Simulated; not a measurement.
**F2Si: interaction energy of a dimer with the counterpoise correction, by script**

How strongly do two molecules of F2Si bind, and how much of that is basis error? Wanted for F2Si: the interaction energy of a dimer with the counterpoise correction.

Computed with the Python package of the program. Level of theory: PBE+D3(BJ)/def2-SVPD.

## Step 1: Starting point

Bond lengths: F1–Si2 1.629 Å, Si2–F3 1.629 Å. Angles: F1–Si2–F3 105.8°.

The script holds or builds the structure itself.

## Step 2: The code

Contents of dimer_f2si.py:

```python
import dft

FIRST = [
    ("F", (0.1474, 1.3125, 0.2263)),
    ("Si", (-0.5714, -0.0444, -0.317)),
    ("F", (0.424, -1.2681, 0.0907)),
]
SECOND = [
    ("F", (1.1832, 0.0166, 4.0968)),
    ("Si", (2.1916, -0.8694, 3.1743)),
    ("F", (2.2009, -0.1522, 1.7115)),
]

def energy(atoms, ghosts=()):
    molecule = dft.Crystal.molecule()
    for symbol, xyz in atoms:
        molecule = molecule.atom(symbol, xyz)
    calc = (
        molecule.calculation()
        .basis(gaussian="def2-SVPD")
        .functional("pbe", dispersion="d3bj")
    )
    deck = calc.input()
    if ghosts:
        deck = deck.set(dft.key.basis.gaussian.ghost_atoms, [{"symbol": s, "position_ang": list(xyz)} for s, xyz in ghosts])
    return dft.Session.from_dict(deck).plan().execute().report["free_energy_ev"]


def main() -> None:
    both = energy(FIRST + SECOND)
    alone = energy(FIRST) + energy(SECOND)
    ghosted = energy(FIRST, SECOND) + energy(SECOND, FIRST)
    print(f"dimer {both:.6f} eV")
    print(f"interaction, uncorrected   {23.060548 * (both - alone):8.3f} kcal/mol")
    print(f"interaction, counterpoise  {23.060548 * (both - ghosted):8.3f} kcal/mol")
    print(f"basis-set superposition    {23.060548 * (alone - ghosted):8.3f} kcal/mol")


if __name__ == "__main__":
    main()
```

## Step 3: The calls as engine input

The engine receives this input (first run):

```yaml
crystal:
  periodic: [false, false, false]
  atoms:
    - { symbol: F, position_ang: [0.1474, 1.3125, 0.2263] }
    - { symbol: Si, position_ang: [-0.5714, -0.0444, -0.317] }
    - { symbol: F, position_ang: [0.424, -1.2681, 0.0907] }
    - { symbol: F, position_ang: [1.1832, 0.0166, 4.0968] }
    - { symbol: Si, position_ang: [2.1916, -0.8694, 3.1743] }
    - { symbol: F, position_ang: [2.2009, -0.1522, 1.7115] }
basis:
  gaussian:
    orbitals: def2-SVPD
hamiltonian:
  xc: pbe
  dispersion: d3bj
```

## Step 4: Launch

Started as:

```bash
> python dimer_f2si.py
```

The program printed:

```text
dimer -26596.466663 eV
interaction, uncorrected     -0.284 kcal/mol
interaction, counterpoise     0.546 kcal/mol
basis-set superposition       0.831 kcal/mol
```

Run time: 11 s. Hardware: 1 thread of Arm Neoverse V2, shared host; peak memory 0.23 GiB.

## Step 5: What changed from run to run

The engine's inputs for some of the other runs:

Run 2, against run 1:

```diff
@@ -7,3 +6,0 @@
-    - { symbol: F, position_ang: [1.1832, 0.0166, 4.0968] }
-    - { symbol: Si, position_ang: [2.1916, -0.8694, 3.1743] }
-    - { symbol: F, position_ang: [2.2009, -0.1522, 1.7115] }
```

Run 4, against run 1:

```diff
@@ -7,3 +6,0 @@
-    - { symbol: F, position_ang: [1.1832, 0.0166, 4.0968] }
-    - { symbol: Si, position_ang: [2.1916, -0.8694, 3.1743] }
-    - { symbol: F, position_ang: [2.2009, -0.1522, 1.7115] }
@@ -12,0 +10,4 @@
+    ghost_atoms:
+      - { symbol: F, position_ang: [1.1832, 0.0166, 4.0968] }
+      - { symbol: Si, position_ang: [2.1916, -0.8694, 3.1743] }
+      - { symbol: F, position_ang: [2.2009, -0.1522, 1.7115] }
```

Run 5, against run 1:

```diff
@@ -4,3 +3,0 @@
-    - { symbol: F, position_ang: [0.1474, 1.3125, 0.2263] }
-    - { symbol: Si, position_ang: [-0.5714, -0.0444, -0.317] }
-    - { symbol: F, position_ang: [0.424, -1.2681, 0.0907] }
@@ -12,0 +10,4 @@
+    ghost_atoms:
+      - { symbol: F, position_ang: [0.1474, 1.3125, 0.2263] }
+      - { symbol: Si, position_ang: [-0.5714, -0.0444, -0.317] }
+      - { symbol: F, position_ang: [0.424, -1.2681, 0.0907] }
```

## Step 6: What each run gave

The 5 runs, in the order started:

```csv
run,system,ghost atoms,energy (eV),SCF cycles,CPU time (s)
1,F4Si2,not set,-26596.4667,17,3.7
2,F2Si,not set,-13298.2272,14,0.73
3,F2Si,not set,-13298.2271,15,0.78
4,F2Si,a list of 3,-13298.2444,14,2.6
5,F2Si,a list of 3,-13298.2459,14,2.6
```

Totals carry meaning only in balanced differences at one level of theory.

## Step 7: Outcome

| quantity | value |
| --- | --- |
| interaction energy, uncorrected | -0.284 kcal/mol |
| interaction energy, counterpoise | 0.546 kcal/mol |
| runs compared | 5 |

What this shows: The counterpoise correction turns the binding into repulsion: what looked like attraction was the basis set's error. Uncorrected it is -0.284 kcal/mol, with the counterpoise correction 0.546 kcal/mol; the difference, 0.83 kcal/mol, is the superposition error. The sign changes with the correction, so this basis doesn't settle it. The dimer is a generated trial pose of unrelaxed monomers, not a minimum, so the figure is no binding energy, and the basis set is small.
